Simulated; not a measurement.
**SiGe: a trial structure relaxed**

Where does SiGe go from the start given, FeO type (R-3m, No. 166)?

Computed with an electronic-structure code (DFT r2SCAN, scalar-relativistic, plane waves, PAW, unless a step's input says otherwise).

## 1. The system as given

It takes space group R-3m (No. 166, trigonal). The conventional cell has a = 3.946 Å, b = 3.946 Å, c = 9.812 Å, α = 90.00°, β = 90.00°, γ = 120.00°. Si (site symmetry -3m) is surrounded by 6 Ge at 2.80 Å. Ge (site symmetry -3m) has 6 Si at 2.80 Å as nearest neighbours.

Structure file:

```cif
data_structure
_symmetry_space_group_name_H-M 'P 1'
_symmetry_Int_Tables_number 1
_cell_length_a 3.9861
_cell_length_b 3.9861
_cell_length_c 3.9861
_cell_angle_alpha 59.340
_cell_angle_beta 59.340
_cell_angle_gamma 59.340
_cell_volume 44.11
loop_
_atom_site_label
_atom_site_type_symbol
_atom_site_fract_x
_atom_site_fract_y
_atom_site_fract_z
_atom_site_occupancy
Si1 Si 0.00000 0.00000 0.00000 1
Ge1 Ge 0.50000 0.50000 0.50000 1
```

## 2. A first look at the start

input.yaml reads:

```yaml
crystal:
  lattice:
    - [1.9731341995, 1.1391895613, 3.2707773787]
    - [-1.9731341995, 1.1391895613, 3.2707773787]
    - [0.0, -2.2783791226, 3.2707773787]
  atoms:
    - { symbol: Si, position: [0.0, 0.0, 0.0] }
    - { symbol: Ge, position: [0.5, 0.5, 0.5] }
basis:
  ecutwfc: 500
kpoints:
  mp_grid: { grid: [6, 6, 6] }
hamiltonian:
  xc: r2scan
scf:
  occupations: { method: gaussian, width: 0.1 }
  lower_state_search: "off"
output:
  forces: true
  stress: true
  eigenvalues: true
```

What it wrote, shortened:

```text
Warning: RAYON_NUM_THREADS=1 ignored (pool sized by the plan → 1); use --threads N
[...]
Pseudopotentials: kind: paw
Pseudopotential: Si, paw, valence charge 4, recommended cutoff 500 eV (meta_gga), Si.paw
Pseudopotential: Ge, paw, valence charge 14, recommended cutoff 500 eV (meta_gga), Ge.paw
Functional definition: r2SCAN
[...]
Crystal: 2 atoms, lattice volume = 44.112 Å³
Basis set: ecut = 500 eV, 1115 PW (Γ), exchange–correlation on 120×120×120 points (64 copies of the dense FFT grid, shifted against one another)
Bands: 13, of which v1, the nominal top of the filled ones, is band 9 counted from 1 (8 counted from 0)
Symmetry: 12 space group operations
Space group: R-3m (ITA 166), of the structure as read, at distance tolerance 3.5e-5 Å
k-points: 32 of 216
[...]
SCF iter   1: F=-4940.618386 eV  HF=-4940.623679 eV  |F-HF|=5.29e-3  |Δ(HF+E_count)|=         —  Δρ=5.12e-3  dr2=9.62e-3  dr2_τ=1.07e-3  ethr=1.77e-3  ⟨swp⟩=5.5  Hψ=2585  notcnv=0
[...]
SCF iter   6: F=-4940.627671 eV  HF=-4940.627671 eV  |F-HF|=8.74e-10  |Δ(HF+E_count)|=   1.37e-8  Δρ=2.94e-6  dr2=2.94e-9  dr2_τ=6.40e-11  ethr=5.84e-11  ⟨swp⟩=2.7  Hψ=1453  notcnv=0
[...]
SCF converged after 6 iterations
Free energy (F): -4940.627671 eV
[...]
E sigma→0 (E₀):  -4940.624371 eV
Entropy (-TS):   -0.006601 eV (-3.301 meV/atom)
Fermi energy:    6.987255 eV
[...]
--- Forces (eV/Å), atoms counted from 1 ---
  atom   1  Si     0.00000000     0.00000000     0.00000000
  atom   2  Ge    -0.00000000     0.00000000     0.00000000
[...]
--- Stress (GPa, compression-positive) ---
      -11.520150       0.000000       0.000000
        0.000000     -11.520150       0.000000
        0.000000       0.000000     -11.726394
  P = ⅓ Tr σ = -11.5889 GPa (-115.889 kbar)
--- Band table (eV; the first three rows and the last of 32) ---
  k-point 0: bands = ["-18.1844", "-18.1844", "-18.1724", "-18.1724", "-18.1721", "-5.1616", "6.4292", "7.0007", "7.2211", "7.2211", "13.1590", "13.1590", "13.2470"]
[...]
```

Run time: 3.6 s. Hardware: 1 thread of an Arm CPU, shared host; peak memory 0.39 GiB.

Read-out: pressure -11.6 GPa, largest force 0.00 eV/Å, gap on this mesh none (metal). Stress or forces are large, so a loose relaxation on a coarse mesh comes first.

## 3. Rough relaxation on the coarse mesh

Changes to input.yaml since step 2:

```diff
@@ -21 +21,6 @@
   eigenvalues: true
+relax:
+  adjacent_minimum: "off"
+  f_tol: 0.04
+  max_steps: 70
+  cell: { stress_tol: 0.4 }
```

What it wrote:

```text
Warning: RAYON_NUM_THREADS=1 ignored (pool sized by the plan → 1); use --threads N
Engine: dft, aarch64-unknown-linux-gnu
[... 4 set-up lines as earlier in the session ...]
  parameter k0 = 0.174
  parameter k1 = 0.065
  parameter a1 = 4.9479
  exchange = r2scan_x(k0 = k0, k1 = k1, a1 = a1)
  correlation = r2scan_c
Crystal: 2 atoms, lattice volume = 44.112 Å³
Basis set: ecut = 500 eV, 1115 PW (Γ), exchange–correlation on 120×120×120 points (64 copies of the dense FFT grid, shifted against one another)
Bands: 13, of which v1, the nominal top of the filled ones, is band 9 counted from 1 (8 counted from 0)
[... 2 set-up lines as earlier in the session ...]
k-points: 32 of 216
Non-local potential: Si, projectors of the file, l = 0: 2, l = 1: 2, l = 2: 2
Non-local potential: Ge, projectors of the file, l = 0: 2, l = 1: 2, l = 2: 3, l = 3: 1
PAW form: soft (Blöchl's): semilocal exchange-correlation on the pseudo side does not see the compensation charge
PAW frozen core: Si, regenerated for the run's functional (the file was generated under x = pbe(κ = 0.804, μ = 0.2195149727645171), c = pbe(β = 0.06672455060314922))
PAW frozen core: Ge, regenerated for the run's functional (the file was generated under x = pbe(κ = 0.804, μ = 0.2195149727645171), c = pbe(β = 0.06672455060314922))
PAW one-centre angular grid: Si, 302 points (default); XC on 160 Gauss nodes
PAW one-centre angular grid: Ge, 590 points (default); XC on 160 Gauss nodes
Initial density: superposition of atomic densities (neutral atoms: chi_scale 0, normalization atom), corrected by the library's trained network
Initial wavefunctions: pseudopotential atomic-orbital guess
Functional: x = r2scan, c = r2scan; τ floored in thin density (d = 2e-4 eV/Å³)
SCF iter   1: F=-4940.618386 eV  HF=-4940.623679 eV  |F-HF|=5.29e-3  |Δ(HF+E_count)|=         —  Δρ=5.12e-3  dr2=9.62e-3  dr2_τ=1.07e-3  ethr=1.77e-3  ⟨swp⟩=5.5  Hψ=2585  notcnv=0
preconditioner: auto → none  [insulator: Δε(μ)=0.231 eV  Ē_g=9.161 eV  σ=0.100 eV  W_gap=0.53  n_scr=14 (ndim 8)  ℏωp=15.8 eV  f_vac=0.000  D(μ)=1.32/eV (n_scr^D=14)  ε∞_Penn≈4.0]
SCF iter   2: F=-4940.627201 eV  HF=-4940.627872 eV  |F-HF|=6.71e-4  |Δ(HF+E_count)|=   4.19e-3  Δρ=1.40e-3  dr2=8.85e-4  dr2_τ=1.96e-5  ethr=5.34e-5  ⟨swp⟩=2.0  Hψ=1210  notcnv=0  defer=6
SCF iter   3: F=-4940.627663 eV  HF=-4940.627629 eV  |F-HF|=3.42e-5  |Δ(HF+E_count)|=   2.44e-4  Δρ=8.33e-4  dr2=1.34e-4  dr2_τ=1.93e-6  ethr=4.92e-6  ⟨swp⟩=2.0  Hψ=804  notcnv=0  defer=6
SCF iter   4: F=-4940.627671 eV  HF=-4940.627671 eV  |F-HF|=4.30e-7  |Δ(HF+E_count)|=   4.23e-5  Δρ=8.39e-5  dr2=9.83e-7  dr2_τ=3.62e-8  ethr=7.44e-7  ⟨swp⟩=2.1  Hψ=621  notcnv=0  defer=6
SCF iter   5: F=-4940.627671 eV  HF=-4940.627671 eV  |F-HF|=4.09e-9  |Δ(HF+E_count)|=   5.72e-7  Δρ=7.43e-6  dr2=1.05e-8  dr2_τ=5.07e-10  ethr=5.46e-9  ⟨swp⟩=2.0  Hψ=692  notcnv=0  defer=6
SCF iter   6: F=-4940.627671 eV  HF=-4940.627671 eV  |F-HF|=8.75e-10  |Δ(HF+E_count)|=   1.37e-8  Δρ=2.94e-6  dr2=2.94e-9  dr2_τ=6.40e-11  ethr=5.84e-11  ⟨swp⟩=2.7  Hψ=1453  notcnv=0
SCF 1 converged in 6 iterations: F = -4940.627671 eV  dr2 = 2.94e-9
relax step   1: F+E_penalty+E_count = -4940.62767145 eV  Δ(F+E_penalty+E_count) = +0.000e0 eV  max|allowed force component| = 6.732e-29 eV/Å  Δτ_max = 0.0000 Å  P = -11.589 GPa  Ω = 44.112 Å³  (6 SCF iters, dr2 threshold 1.00e-7 eV, accepted)
Crystal: 2 atoms, lattice volume = 38.020 Å³
Basis set: ecut = 500 eV, 947 PW (Γ), exchange–correlation on 120×120×120 points (64 copies of the dense FFT grid, shifted against one another)
Initial density: handed on by an earlier stage of this run
Initial wavefunctions: those handed on with the density
iter 1 solved again at ethr=1.56e-5 eV; its pass at ethr=3.10e-3 eV (dr2=2.81e-3 eV) is discarded
SCF iter   1: F=-4940.968874 eV  HF=-4940.891985 eV  |F-HF|=7.69e-2  |Δ(HF+E_count)|=         —  Δρ=3.36e-3  dr2=2.85e-3  dr2_τ=2.05e-2  ethr=1.56e-5  ⟨swp⟩=1.2  Hψ=3207  notcnv=0
preconditioner: auto → Kerker (q_TF=auto, 2.409 Å⁻¹)  [metal: Δε(μ)=0.097 eV  Ē_g=21.002 eV  σ=0.100 eV  W_gap=0.46  n_scr=14 (ndim 8)  ℏωp=25.5 eV  f_vac=0.000  D(μ)=1.33/eV (n_scr^D=14)]
SCF iter   2: F=-4940.975878 eV  HF=-4940.974366 eV  |F-HF|=1.51e-3  |Δ(HF+E_count)|=   8.24e-2  Δρ=3.21e-3  dr2=2.76e-3  dr2_τ=2.17e-5  ethr=1.56e-5  ⟨swp⟩=3.0  Hψ=1046  notcnv=0
SCF iter   3: F=-4940.976053 eV  HF=-4940.975657 eV  |F-HF|=3.95e-4  |Δ(HF+E_count)|=   1.29e-3  Δρ=1.77e-3  dr2=9.51e-4  dr2_τ=6.74e-6  ethr=1.54e-5  ⟨swp⟩=1.0  Hψ=544  notcnv=0
SCF iter   4: F=-4940.976110 eV  HF=-4940.976115 eV  |F-HF|=4.94e-6  |Δ(HF+E_count)|=   4.58e-4  Δρ=4.08e-4  dr2=2.42e-5  dr2_τ=7.59e-7  ethr=5.28e-6  ⟨swp⟩=2.0  Hψ=663  notcnv=0
SCF iter   5: F=-4940.976117 eV  HF=-4940.976118 eV  |F-HF|=9.96e-7  |Δ(HF+E_count)|=   2.64e-6  Δρ=1.13e-4  dr2=7.14e-6  dr2_τ=6.97e-8  ethr=1.35e-7  ⟨swp⟩=2.0  Hψ=697  notcnv=0
SCF iter   6: F=-4940.976118 eV  HF=-4940.976118 eV  |F-HF|=1.79e-7  |Δ(HF+E_count)|=   3.68e-7  Δρ=4.85e-5  dr2=1.30e-6  dr2_τ=6.20e-9  ethr=3.96e-8  ⟨swp⟩=2.1  Hψ=696  notcnv=0
SCF iter   7: F=-4940.976118 eV  HF=-4940.976118 eV  |F-HF|=4.77e-8  |Δ(HF+E_count)|=   2.78e-7  Δρ=1.68e-5  dr2=1.29e-7  dr2_τ=9.17e-10  ethr=1.11e-9  ⟨swp⟩=2.9  Hψ=1618  notcnv=0
SCF 2 converged in 7 iterations: F = -4940.976118 eV  dr2 = 1.29e-7
relax step   2: F+E_penalty+E_count = -4940.97611847 eV  Δ(F+E_penalty+E_count) = -3.484e-1 eV  max|allowed force component| = 4.404e-30 eV/Å  Δτ_max = 0.0000 Å  P = -5.570 GPa  Ω = 38.020 Å³  energy of the carried Pulay correction = +1.164e-3 eV  (7 SCF iters, dr2 threshold 2.00e-7 eV, accepted)
Crystal: 2 atoms, lattice volume = 33.726 Å³
Basis set: ecut = 500 eV, 875 PW (Γ), exchange–correlation on 120×120×120 points (64 copies of the dense FFT grid, shifted against one another)
iter 1 solved again at ethr=9.95e-6 eV; its pass at ethr=3.10e-3 eV (dr2=1.79e-3 eV) is discarded
SCF iter   1: F=-4940.998457 eV  HF=-4940.943502 eV  |F-HF|=5.50e-2  |Δ(HF+E_count)|=         —  Δρ=2.75e-3  dr2=1.82e-3  dr2_τ=1.55e-2  ethr=9.95e-6  ⟨swp⟩=1.7  Hψ=3284  notcnv=0
preconditioner: auto → none  [insulator: Δε(μ)=0.118 eV  Ē_g=21.585 eV  σ=0.100 eV  W_gap=0.60  n_scr=14 (ndim 8)  ℏωp=27.1 eV  f_vac=0.000  D(μ)=1.08/eV (n_scr^D=8)  ε∞_Penn≈2.6]
SCF iter   2: F=-4941.002793 eV  HF=-4941.001972 eV  |F-HF|=8.21e-4  |Δ(HF+E_count)|=   5.85e-2  Δρ=2.35e-3  dr2=1.40e-3  dr2_τ=1.11e-5  ethr=9.95e-6  ⟨swp⟩=2.3  Hψ=1013  notcnv=0
SCF iter   3: F=-4941.002949 eV  HF=-4941.002930 eV  |F-HF|=1.92e-5  |Δ(HF+E_count)|=   9.57e-4  Δρ=8.06e-4  dr2=1.72e-4  dr2_τ=1.43e-6  ethr=7.80e-6  ⟨swp⟩=2.8  Hψ=809  notcnv=0
SCF iter   4: F=-4941.002980 eV  HF=-4941.002968 eV  |F-HF|=1.17e-5  |Δ(HF+E_count)|=   3.87e-5  Δρ=4.67e-4  dr2=7.08e-5  dr2_τ=8.28e-7  ethr=9.58e-7  ⟨swp⟩=2.4  Hψ=608  notcnv=0
SCF iter   5: F=-4941.002995 eV  HF=-4941.002995 eV  |F-HF|=2.90e-7  |Δ(HF+E_count)|=   2.68e-5  Δρ=1.15e-4  dr2=4.75e-6  dr2_τ=4.12e-8  ethr=3.93e-7  ⟨swp⟩=2.0  Hψ=502  notcnv=0
SCF iter   6: F=-4941.002997 eV  HF=-4941.002997 eV  |F-HF|=1.77e-7  |Δ(HF+E_count)|=   1.36e-6  Δρ=5.00e-5  dr2=8.82e-7  dr2_τ=9.12e-9  ethr=2.64e-8  ⟨swp⟩=2.8  Hψ=700  notcnv=0
SCF iter   7: F=-4941.002997 eV  HF=-4941.002997 eV  |F-HF|=1.01e-8  |Δ(HF+E_count)|=   4.43e-7  Δρ=7.19e-6  dr2=1.62e-8  dr2_τ=1.76e-10  ethr=1.11e-9  ⟨swp⟩=5.4  Hψ=1928  notcnv=0
SCF 3 converged in 7 iterations: F = -4941.002997 eV  dr2 = 1.62e-8
relax step   3: F+E_penalty+E_count = -4941.00299708 eV  Δ(F+E_penalty+E_count) = -2.688e-2 eV  max|allowed force component| = 1.683e-29 eV/Å  Δτ_max = 0.0000 Å  P = +4.715 GPa  Ω = 33.726 Å³  energy of the carried Pulay correction = +2.095e-3 eV  (7 SCF iters, dr2 threshold 2.00e-7 eV, accepted)
[... 13 lines left out ...]
relax step   4: F+E_penalty+E_count = -4941.02559426 eV  Δ(F+E_penalty+E_count) = -2.260e-2 eV  max|allowed force component| = 3.379e-29 eV/Å  Δτ_max = 0.0000 Å  P = -0.112 GPa  Ω = 35.409 Å³  energy of the carried Pulay correction = +1.718e-3 eV  (7 SCF iters, dr2 threshold 2.00e-7 eV, accepted)
[... 9 lines left out ...]
relax step   5: F+E_penalty+E_count = -4941.02610853 eV  Δ(F+E_penalty+E_count) = -5.143e-4 eV  max|allowed force component| = 7.889e-30 eV/Å  Δτ_max = 0.0000 Å  P = -0.015 GPa  Ω = 35.378 Å³  energy of the carried Pulay correction = +1.725e-3 eV  (4 SCF iters, dr2 threshold 2.00e-7 eV, accepted)
[... 13 lines left out ...]
relax step   6: F+E_penalty+E_count = -4941.01864744 eV  Δ(F+E_penalty+E_count) = +7.461e-3 eV  max|allowed force component| = 3.155e-30 eV/Å  Δτ_max = 0.0000 Å  P = -0.179 GPa  Ω = 35.307 Å³  energy of the carried Pulay correction = +1.740e-3 eV  (8 SCF iters, rejected (line search))
[... 12 lines left out ...]
relax step   7: F+E_penalty+E_count = -4941.02648778 eV  Δ(F+E_penalty+E_count) = -3.792e-4 eV  max|allowed force component| = 6.732e-29 eV/Å  Δτ_max = 0.0000 Å  P = +0.046 GPa  Ω = 35.360 Å³  energy of the carried Pulay correction = +1.729e-3 eV  (8 SCF iters, accepted)
Basis set: ecut = 500 eV, 893 PW (Γ), exchange–correlation on 108×108×108 points (64 copies of the dense FFT grid, shifted against one another)
Initial wavefunctions: pseudopotential atomic-orbital guess (no wavefunctions were taken with the density)
iter 1 solved again at ethr=9.94e-9 eV; its pass at ethr=3.10e-3 eV (dr2=1.79e-6 eV) is discarded
SCF iter   1: F=-4941.025198 eV  HF=-4941.025190 eV  |F-HF|=7.95e-6  |Δ(HF+E_count)|=         —  Δρ=1.32e-4  dr2=9.37e-7  dr2_τ=4.64e-6  ethr=9.94e-9  ⟨swp⟩=3.4  Hψ=3862  notcnv=0
preconditioner: auto → none  [insulator: Δε(μ)=0.194 eV  Ē_g=21.369 eV  σ=0.100 eV  W_gap=0.56  n_scr=14 (ndim 8)  ℏωp=26.5 eV  f_vac=0.000  D(μ)=1.25/eV (n_scr^D=14)  ε∞_Penn≈2.5]
SCF iter   2: F=-4941.025199 eV  HF=-4941.025197 eV  |F-HF|=1.95e-6  |Δ(HF+E_count)|=   7.30e-6  Δρ=8.57e-5  dr2=6.86e-7  dr2_τ=5.94e-8  ethr=5.21e-9  ⟨swp⟩=2.0  Hψ=697  notcnv=0
SCF iter   3: F=-4941.025199 eV  HF=-4941.025199 eV  |F-HF|=2.85e-8  |Δ(HF+E_count)|=   2.00e-6  Δρ=1.90e-5  dr2=7.06e-8  dr2_τ=5.29e-9  ethr=3.81e-9  ⟨swp⟩=3.0  Hψ=705  notcnv=0
SCF iter   4: F=-4941.025199 eV  HF=-4941.025199 eV  |F-HF|=5.51e-9  |Δ(HF+E_count)|=   1.02e-7  Δρ=4.16e-6  dr2=1.77e-9  dr2_τ=1.24e-10  ethr=3.92e-10  ⟨swp⟩=2.0  Hψ=697  notcnv=0
SCF iter   5: F=-4941.025199 eV  HF=-4941.025199 eV  |F-HF|=1.51e-10  |Δ(HF+E_count)|=   5.97e-9  Δρ=6.65e-7  dr2=8.29e-11  dr2_τ=1.58e-12  ethr=7.11e-12  ⟨swp⟩=4.1  Hψ=1251  notcnv=0
SCF 8 converged in 5 iterations: F = -4941.025199 eV  dr2 = 8.29e-11
relax step   8: F+E_penalty+E_count = -4941.02519913 eV  Δ(F+E_penalty+E_count) = +1.289e-3 eV  max|allowed force component| = 1.841e-30 eV/Å  Δτ_max = 0.0000 Å  P = +0.030 GPa  Ω = 35.360 Å³  stress off target by 3.77e-2 GPa  SCF on the basis re-selected at this cell (its energy is not comparable with the rows above)  (5 SCF iters)
basis re-selected at this cell: Δ(F+E_penalty+E_count) = +1.289e-3 eV, ΔP = -0.015 GPa vs the last step (what re-selecting the basis moved, of the pressure what is left beyond the Pulay correction that the steps carried, after the strain that the cell walked since its last selection, with what the two solves' SCF thresholds leave and, on support functions, any second-order correction that the steps lacked; it is no measure of the basis error at this ecutwfc). The dense FFT grid was sized anew with the basis: this SCF ran on 27×27×27 points, the steps before it on 30×30×30, so part of this shift can come from that change (see relax.cell in the input reference). This SCF's stress stands 3.77e-2 GPa from its target on what of the cell is left free (relax.cell.stress_tol is 4.00e-1 GPa) and its largest allowed force component is 1.84e-30 eV/Å (relax.f_tol is 4.00e-2 eV/Å): within both
SCF converged after 5 iterations
Free energy (F): -4941.025199 eV
Harris-Foulkes:  -4941.025199 eV  (|F-HF|=1.51e-10)
Internal energy: -4941.018936 eV  (E = F + TS)
E sigma→0 (E₀):  -4941.022067 eV
Entropy (-TS):   -0.006263 eV (-3.132 meV/atom)
Fermi energy:    9.734108 eV
--- Per-component energies (eV) ---
  E_band       = -120.620277
  E_kinetic    = 150.604653
  E_local      = -2421.854751  (includes V_loc(G=0)·N_el)
  E_nonlocal   = 443.463830
  E_hartree    = 1072.113174
  E_xc         = -120.683150
  E_vxc        = -118.099798  (∫ρ·V_xc dr)
  E_paw        = -2551.684479  (= ΣΔE_a)
  E_vpaw       = -324.919337  (= ΣTr[D̂ρ^β])
  E_aug_tail   = 0.000012  (compensation charges beyond the density's cutoff)
  E_vtau       = 5.958806  (kinetic-family band-sum trace: ∫τ·v_τ [+ j·A + Jᵃ·Aᵃ] dr)
  E_ewald      = -1511.816026
  E_core_change = -1.162199  (= ΣΔE_core)
  E_smearing   = -0.006263  (= −TS)
  E_closure    = -0.000000  (closes the sum)
  Σ components = -4941.025199   (vs F -4941.025199, Δ=0.00e0)
--- Forces (eV/Å), atoms counted from 1 ---
  atom   1  Si     0.00000000     0.00000000     0.00000000
  atom   2  Ge     0.00000000     0.00000000     0.00000000
  max |Σ_I F_I| component: 4.73e-30 eV/Å
--- Stress (GPa, compression-positive) ---
        0.037652      -0.000000       0.000000
       -0.000000       0.037652       0.000000
        0.000000       0.000000       0.015743
  P = ⅓ Tr σ = 0.0303 GPa (0.303 kbar)
--- Band table (eV; the first three rows and the last of 32) ---
  k-point 0: bands = ["-15.4140", "-15.4140", "-15.3909", "-15.3909", "-15.3907", "-4.1081", "10.0390", "10.0508", "10.0508", "11.6903", "16.0517", "16.0633", "16.0633"]
  k-point 1: bands = ["-15.4149", "-15.4148", "-15.3903", "-15.3881", "-15.3880", "-3.6439", "6.9096", "9.9587", "9.9680", "13.0935", "14.7467", "14.7467", "16.2130"]
  k-point 2: bands = ["-15.4173", "-15.4172", "-15.3892", "-15.3817", "-15.3815", "-2.2612", "3.1824", "10.0713", "10.0783", "12.3869", "12.3892", "13.2280", "14.7491"]
  k-point 31: bands = ["-15.4187", "-15.4187", "-15.3884", "-15.3783", "-15.3783", "-0.2755", "0.3626", "10.6621", "10.6621", "11.0176", "11.0176", "13.5965", "13.7344"]
--- Relaxed structure (7 steps of the walk, 6 accepted, 1 SCFs on fresh bases) ---
  F+E_penalty+E_count = -4941.02519913 eV   max|allowed force component| = 1.841e-30 eV/Å   (the final SCF, on the basis selected at the relaxed cell)
  cell:  # Å, volume = 35.3598 Å³
    - [1.8417007772560825, 1.0633064395155423, 3.00940348932564]
    - [-1.8417007772560825, 1.0633064395155423, 3.00940348932564]
    - [-2.2907709003449724e-34, -2.1266128790310845, 3.00940348932564]
  atoms:
    - { symbol: Si, position: [5.624474030973512e-37, 5.624474030973512e-37, 1.0027114938200757e-36] }
    - { symbol: Ge, position: [0.49999999999999994, 0.49999999999999994, 0.4999999999999999] }
```

Run time: 30 s. Hardware: 1 thread of an Arm CPU, shared host; peak memory 0.4 GiB.

Step by step:

```csv
step,E - E(step 1) (eV/cell),largest force component (eV/Å),pressure (GPa),volume (Å³)
1,0.0000,0.0000,-11.59,44.11
2,-0.3484,0.0000,-5.57,38.02
3,-0.3753,0.0000,4.72,33.73
4,-0.3979,0.0000,-0.11,35.41
5,-0.3984,0.0000,-0.02,35.38
6,-0.3910,0.0000,-0.18,35.31
7,-0.3988,0.0000,0.05,35.36
8,-0.3975,0.0000,0.03,35.36
```

Step 1 is the start. Step 8 repeats the geometry before it on a plane-wave basis chosen anew for that cell, so its energy need not be comparable with the rows above. The walk judges its steps with a correction for the finite basis (Pulay term) that this column leaves out, so accepted steps can climb here and lower ones be refused.

Lengths and angles in the start's conventional setting:

|  | before | after | change |
| --- | --- | --- | --- |
| a (Å) | 3.946 | 3.683 | -6.7 % |
| b (Å) | 3.946 | 3.683 | -6.7 % |
| c (Å) | 9.812 | 9.028 | -8.0 % |
| volume (Å³/atom) | 22.06 | 17.68 | -19.8 % |
| shortest distance (Å) | 2.805 | 2.605 | -7.1 % |
| space group (0.01 Å) | R-3m | Fm-3m | changed |

Forces and stress were held to the start's 12 operations: a distortion of lower symmetry was not tested.

## 4. The relaxation

input.yaml reads:

```yaml
crystal:
  lattice:
    - [0.0, 2.6051122198, 2.6051122198]
    - [2.6051122198, 0.0, 2.6051122198]
    - [2.6051122198, 2.6051122198, 0.0]
  atoms:
    - { symbol: Si, position: [0.0, 0.0, 0.0] }
    - { symbol: Ge, position: [0.5, 0.5, 0.5] }
basis:
  ecutwfc: 500
kpoints:
  mp_grid: { grid: [14, 14, 14] }
hamiltonian:
  xc: r2scan
scf:
  occupations: { method: gaussian, width: 0.1 }
output:
  forces: true
  stress: true
  eigenvalues: true
relax:
  adjacent_minimum: "off"
  f_tol: 0.01
  max_steps: 80
  cell: { stress_tol: 0.05 }
```

What it wrote, shortened:

```text
Warning: RAYON_NUM_THREADS=1 ignored (pool sized by the plan → 1); use --threads N
[...]
[... 4 set-up lines as earlier in the session ...]
[...]
Crystal: 2 atoms, lattice volume = 35.360 Å³
Basis set: ecut = 500 eV, 893 PW (Γ), exchange–correlation on 108×108×108 points (64 copies of the dense FFT grid, shifted against one another)
Bands: 13, of which v1, the nominal top of the filled ones, is band 9 counted from 1 (8 counted from 0)
Symmetry: 48 space group operations
Space group: Fm-3m (ITA 225), of the structure as read, at distance tolerance 3.3e-5 Å
k-points: 104 of 2744
[...]
--- Stress (GPa, compression-positive) ---
       -0.006336      -0.000000      -0.000000
       -0.000000      -0.006336      -0.000000
       -0.000000      -0.000000      -0.006336
  P = ⅓ Tr σ = -0.0063 GPa (-0.063 kbar)
--- Band table (eV; the first three rows and the last of 104) ---
  k-point 0: bands = ["-15.3204", "-15.3204", "-15.2971", "-15.2971", "-15.2971", "-4.0778", "10.1164", "10.1164", "10.1164", "11.8209", "16.1237", "16.1237", "16.1237"]
[...]
--- Relaxed structure (2 steps of the walk, 2 accepted, 1 SCFs on fresh bases) ---
  F+E_penalty+E_count = -4941.06689998 eV   max|allowed force component| = 1.477e-29 eV/Å   (the final SCF, on the basis selected at the relaxed cell)
  cell:  # Å, volume = 35.1925 Å³
    - [-5.09537203289559e-35, 2.6009981465494683, 2.6009981465494683]
    - [2.6009981465494683, -8.916901057567283e-35, 2.6009981465494683]
    - [2.6009981465494683, 2.6009981465494683, -5.09537203289559e-35]
  atoms:
    - { symbol: Si, position: [-1.6633995042271e-34, 1.1089330028180663e-34, 1.3553625589998593e-34] }
    - { symbol: Ge, position: [0.5, 0.5, 0.5] }
```

It took 20 s on 1 thread of an Arm CPU, shared host; peak memory 0.42 GiB.

Step by step:

```csv
step,E - E(step 1) (eV/cell),largest force component (eV/Å),pressure (GPa),volume (Å³)
1,0.0000,0.0000,-0.42,35.36
2,-0.0003,0.0000,-0.01,35.19
3,-0.0002,0.0000,-0.01,35.19
```

Step 1 is the start. Step 3 repeats the geometry before it on a plane-wave basis chosen anew for that cell, so its energy need not be comparable with the rows above.

Lengths and angles in the start's conventional setting:

|  | before | after | change |
| --- | --- | --- | --- |
| a (Å) | 5.210 | 5.202 | -0.2 % |
| b (Å) | 5.210 | 5.202 | -0.2 % |
| c (Å) | 5.210 | 5.202 | -0.2 % |
| volume (Å³/atom) | 17.68 | 17.60 | -0.5 % |
| shortest distance (Å) | 2.605 | 2.601 | -0.2 % |
| space group (0.01 Å) | Fm-3m | Fm-3m | same |

Forces and stress were held to the start's 48 operations: a distortion of lower symmetry was not tested.

(Part 1 of 2 ends here.)
